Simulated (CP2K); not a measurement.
# A workflow on C2HBrFSe− (SMILES F/C=C(/[Se-])Br), part 2 of 2

CP2K 2026.2.

## Step 7: Energy and gradient at GFN1-xTB (run 6)

molecule.xyz

```xyz
6

F      4.315327     0.186195     1.407422
C      2.988547     0.037365     1.130152
C      2.396137     0.525675     0.049222
Se    -2.116620    -0.038470    -0.780220
Br     3.489057     1.503765    -1.207358
H      2.465737    -0.522105     1.889082
```

molecule.inp

```
&GLOBAL
 PROJECT molecule
 RUN_TYPE ENERGY_FORCE
 PRINT_LEVEL MEDIUM
&END GLOBAL

&FORCE_EVAL
 METHOD Quickstep
 &DFT
  CHARGE -1
  MULTIPLICITY 1
  &QS
   METHOD XTB
   EPS_DEFAULT 1.0E-10
   &XTB
    GFN_TYPE TBLITE
    &TBLITE
     METHOD GFN1
    &END TBLITE
    CHECK_ATOMIC_CHARGES F
   &END XTB
  &END QS
  &POISSON
   PERIODIC NONE
   POISSON_SOLVER ANALYTIC
  &END POISSON
  &SCF
   SCF_GUESS ATOMIC
   EPS_SCF 1.0E-07
   MAX_SCF 150
   ADDED_MOS 4
   &DIAGONALIZATION
    ALGORITHM STANDARD
   &END DIAGONALIZATION
   &MIXING
    METHOD DIRECT_P_MIXING
    ALPHA 0.4
   &END MIXING
   &SMEAR ON
    METHOD FERMI_DIRAC
    ELECTRONIC_TEMPERATURE [K] 300
   &END SMEAR
  &END SCF
  &PRINT
   &MOMENTS
    PERIODIC F
    REFERENCE COM
    MAX_MOMENT 1
   &END MOMENTS
   &MO ON
    ENERGIES T
    OCCUPATION_NUMBERS T
    NDIGITS 6
    &EACH
     QS_SCF 0
    &END EACH
    ADD_LAST NUMERIC
   &END MO
   &HIRSHFELD OFF
   &END HIRSHFELD
  &END PRINT
 &END DFT
 &SUBSYS
  &CELL
   ABC [angstrom] 16.4 12 13.1
   PERIODIC NONE
  &END CELL
  &TOPOLOGY
   COORD_FILE_NAME molecule.xyz
   COORD_FILE_FORMAT XYZ
   &CENTER_COORDINATES
   &END CENTER_COORDINATES
  &END TOPOLOGY
 &END SUBSYS
 &PRINT
  &FORCES ON
  &END FORCES
 &END PRINT
&END FORCE_EVAL
```

Started as:

```console
$ OMP_NUM_THREADS=1 cp2k.psmp -i molecule.inp -o molecule.out
```

The log of the run:

```text
CP2K| version string:                                       CP2K version 2026.2
 CP2K| Input file name                                              molecule.inp

 GLOBAL| Basis set file name                                           BASIS_SET
 GLOBAL| Potential file name                                           POTENTIAL
 GLOBAL| Coordinate file name                                       molecule.xyz
 GLOBAL| Method name                                                        CP2K
 GLOBAL| Project name                                                   molecule
 GLOBAL| Run type                                                   ENERGY_FORCE
 GLOBAL| FFT library                                                       FFTW3
 GLOBAL| Diagonalization library                                       ScaLAPACK
 GLOBAL| Global print level                                               MEDIUM
 GLOBAL| Total number of message passing processes                             1
 GLOBAL| Number of threads for this process                                    1
 GLOBAL| CPU model name                                                  UNKNOWN

 CELL| Volume [angstrom^3]:                                          2578.080000
 CELL| Vector a [angstrom]:      16.400     0.000     0.000   |a| =    16.400000
 CELL| Vector b [angstrom]:       0.000    12.000     0.000   |b| =    12.000000
 CELL| Vector c [angstrom]:       0.000     0.000    13.100   |c| =    13.100000
 CELL| Angle (b,c), alpha [degree]:                                    90.000000
 CELL| Angle (a,c), beta  [degree]:                                    90.000000
 CELL| Angle (a,b), gamma [degree]:                                    90.000000
 CELL| Numerically orthorhombic:                                             YES
 CELL| Periodicity                                                          NONE

 GENERATE|  Preliminary Number of Bonds generated:                             0
 GENERATE|  Achieved consistency in connectivity generation.

                  #####   #####        #     #   #     #       #
                 #     # #     #      #    ##### #     #   # #####  ####
                 #     # #           #       #   ###   #       #   #    #
                 #     #  #####     #        #   #  #  #   #   #   ######
                 #   # #       #   #         #   #   # #   #   #   #
                 #    #  #     #  #          #   #  #  # # #   #    #   #
                  #### #  #####  #           #   ###   ##  #   #     ###

                                   GFN1-xTB
                                 Version 0.0

 xTB| Parameter file                                             xTB1_parameters
 xTB| Basis expansion STO-NG                                                   6
 xTB| Basis expansion STO-NG for Hydrogen                                      4
 xTB| Repulsive pair potential accuracy                               0.1000E-09
 xTB| Repulsive enhancement factor                                      0.000000
 xTB| Halogen interaction potential                                            T
 xTB| Halogen interaction potential cutoff radius                         20.000
 xTB| Nonbonded interactions                                                   F
 xTB| vdW potential type:                                              DFTD3(BJ)
 xTB| D3 Dispersion: Parameter                                         dftd3.dat
 xTB| Huckel constants ks kp kd                        1.850     2.250     2.000
 xTB| Huckel constants ksp k2sh                                  2.080     2.850
 xTB| Mataga-Nishimoto exponent                                            2.000
 xTB| Repulsion potential exponent                                         1.500
 xTB| Coordination number scaling kcn(s) kcn(p) kc     0.006    -0.003    -0.005
 xTB| Electronegativity scaling                                           -0.007
 xTB| Halogen potential scaling kxr kx2                          1.300     0.440
 xTB| SCC mixer:                                                       AUTO
 xTB| tblite accuracy:                                                 1.000E+00
 xTB| tblite SCC mixer damping:                                            0.400
 xTB| tblite SCC mixer iterations:                                           250
 xTB| tblite SCC mixer memory:                                               250
 xTB| tblite SCC mixer solver:                                         GVD
 xTB| tblite SCC mixer omega0:                                         1.000E-02
 xTB| tblite SCC mixer min weight:                                     1.000E+00
 xTB| tblite SCC mixer max weight:                                     1.000E+05
 xTB| tblite SCC mixer weight factor:                                  1.000E-02

 ATOMIC KIND INFORMATION

  1. Atomic kind: F                                     Number of atoms:       1

     Orbital Basis Set                                                 F _STO-6G

       Number of orbital shell sets:                                           2
       Number of orbital shells:                                               2
       Number of primitive Cartesian functions:                               12
       Number of Cartesian basis functions:                                    4
       Number of spherical basis functions:                                    4
       Norm type:                                                              3

     AE Potential information for                                       Fluorine
       Gaussian exponent of the core charge distribution:               3.858025
       Electronic configuration (s p d ...):                       2   5   0   0

[... 132 lines left out ...]
  Step     Update method      Time    Convergence         Total energy    Change
[... 126 lines left out ...]
   126 TBLite/Diag 0.40E+00    0.0     0.89606949       -16.5772814964  5.26E-01
   127 TBLite/Diag 0.40E+00    0.0     0.89240694       -17.1275388425 -5.50E-01
   128 TBLite/Diag 0.40E+00    0.0     0.87310058       -16.5775864298  5.50E-01
   129 TBLite/Diag 0.40E+00    0.0     0.87278726       -17.1263476505 -5.49E-01
   130 TBLite/Diag 0.40E+00    0.0     0.03798812       -17.1304647125 -4.12E-03
   131 TBLite/Diag 0.40E+00    0.0     0.09416567       -17.1561618949 -2.57E-02
   132 TBLite/Diag 0.40E+00    0.0     0.72730161       -16.6604400772  4.96E-01
   133 TBLite/Diag 0.40E+00    0.0     0.99648855       -16.3262163108  3.34E-01
   134 TBLite/Diag 0.40E+00    0.0     0.52022458       -17.1193773435 -7.93E-01
   135 TBLite/Diag 0.40E+00    0.0     0.89007137       -16.5729960077  5.46E-01
   136 TBLite/Diag 0.40E+00    0.0     0.90069714       -17.1256513151 -5.53E-01
   137 TBLite/Diag 0.40E+00    0.0     0.04250461       -17.1304483900 -4.80E-03
   138 TBLite/Diag 0.40E+00    0.0     0.85557972       -16.5924664577  5.38E-01
   139 TBLite/Diag 0.40E+00    0.0     1.47947943       -13.9017044216  2.69E+00
   140 TBLite/Diag 0.40E+00    0.0     0.94089235       -17.1083904123 -3.21E+00
   141 TBLite/Diag 0.40E+00    0.0     0.88987158       -16.5809486694  5.27E-01
   142 TBLite/Diag 0.40E+00    0.0     0.88247619       -17.1273332876 -5.46E-01
   143 TBLite/Diag 0.40E+00    0.0     0.87355207       -16.5777128452  5.50E-01
   144 TBLite/Diag 0.40E+00    0.0     0.87277992       -17.1264356941 -5.49E-01
   145 TBLite/Diag 0.40E+00    0.0     0.03843474       -17.1305619116 -4.13E-03
   146 TBLite/Diag 0.40E+00    0.0     0.78992676       -16.6824129782  4.48E-01
   147 TBLite/Diag 0.40E+00    0.0     0.80383443       -16.9489327587 -2.67E-01
   148 TBLite/Diag 0.40E+00    0.0     0.15918725       -17.1281692961 -1.79E-01
   149 TBLite/Diag 0.40E+00    0.0     0.06438862       -17.1395405532 -1.14E-02
   150 TBLite/Diag 0.40E+00    0.0     0.84707048       -16.5711649611  5.68E-01

  Leaving inner SCF loop after reaching   150 steps.

  Core Hamiltonian energy:                                    -17.33444851489499
  Repulsive potential energy:                                   0.08268021399095
  Electrostatic energy:                                         0.68236394055417
  Self-consistent dispersion energy:                            0.00000000000000
  Non-self consistent dispersion energy:                       -0.00176045594867
  Correction for halogen bonding:                               0.00000000000000
  Electronic entropic energy:                                  -0.00000014481040
  Fermi energy:                                                -0.17578754361950

  Total energy:                                               -16.57116496110894
  Total energy (extrapolated to T->0):                        -16.57116488870374

 *******************************************************************************
 *   ___                                                                       *
 *  /   \                                                                      *
 * [ABORT]                                                                     *
 *  \___/     SCF run NOT converged. To continue the calculation regardless,   *
 *    |             please set the keyword IGNORE_CONVERGENCE_FAILURE.         *
 *  O/|                                                                        *
 * /| |                                                                        *
 * / \                                                            qs_scf.F:702 *
 *******************************************************************************

 ===== Routine Calling Stack =====

            4 scf_env_do_scf
            3 qs_energies
            2 qs_forces
            1 CP2K

Program received signal SIGABRT: Process abort signal.

Backtrace for this error:
#0  0x49216035f957 in ???
#1  0x492180c14cac in __pthread_kill_implementation
#2  0x492180bbbfb7 in raise
#3  0x492180ba5d37 in abort
#4  0x492160a32d83 in ???
#5  0x492160a34297 in ???
#6  0x4921619099ab in ???
#7  0x492161913c7b in ???
#8  0x49216178555b in ???
#9  0x492160614d13 in ???
#10  0x49216040a0cf in ???
#11  0x492160ce745f in ???
#12  0x492160ce9d0b in ???
#13  0x492160400db3 in ???
#14  0x4921603fef13 in ???
#15  0x492180ba6573 in __libc_start_call_main
#16  0x492180ba6657 in __libc_start_main_impl
#17  0x4921603ff06f in ???
#18  0xffffffffffffffff in ???
```

It took 0.71 s on 1 thread of Arm Neoverse N1, shared host; peak memory 0.14 GiB.

No converged result was reached.

## Step 8: What came out

This closing draws on all 2 parts.

| quantity | value |
| --- | --- |
| run 1, GFN1-xTB: total energy | -17.29916 Eh |
| run 1, GFN1-xTB: HOMO energy | -3.09 eV |
| run 1, GFN1-xTB: LUMO energy | -0.17 eV |
| run 1, GFN1-xTB: HOMO–LUMO gap | 2.92 eV |
| run 1, GFN1-xTB: largest force on an atom | 1.184 eV/Å |
| run 2, GFN1-xTB: total energy | -17.25284 Eh |
| run 2, GFN1-xTB: HOMO energy | -2.98 eV |
| run 2, GFN1-xTB: LUMO energy | -1.09 eV |
| run 2, GFN1-xTB: HOMO–LUMO gap | 1.89 eV |
| run 2, GFN1-xTB: largest force on an atom | 3.551 eV/Å |
| run 3, GFN1-xTB: total energy | -17.20164 Eh |
| run 3, GFN1-xTB: HOMO energy | -3.44 eV |
| run 3, GFN1-xTB: LUMO energy | -2.76 eV |
| run 3, GFN1-xTB: HOMO–LUMO gap | 0.68 eV |
| run 3, GFN1-xTB: largest force on an atom | 2.286 eV/Å |
| run 4, GFN1-xTB: total energy | -17.17426 Eh |
| run 4, GFN1-xTB: HOMO energy | -4.00 eV |
| run 4, GFN1-xTB: LUMO energy | -3.78 eV |
| run 4, GFN1-xTB: HOMO–LUMO gap | 0.22 eV |
| run 4, GFN1-xTB: largest force on an atom | 2.242 eV/Å |
| run 5, GFN1-xTB: total energy | -17.16409 Eh |
| run 5, GFN1-xTB: HOMO energy | -4.39 eV |
| run 5, GFN1-xTB: LUMO energy | -4.31 eV |
| run 5, GFN1-xTB: HOMO–LUMO gap | 0.08 eV |
| run 5, GFN1-xTB: largest force on an atom | 2.310 eV/Å |
| run 6, GFN1-xTB | no result (not converged) |

1 of the 6 runs did not end normally.
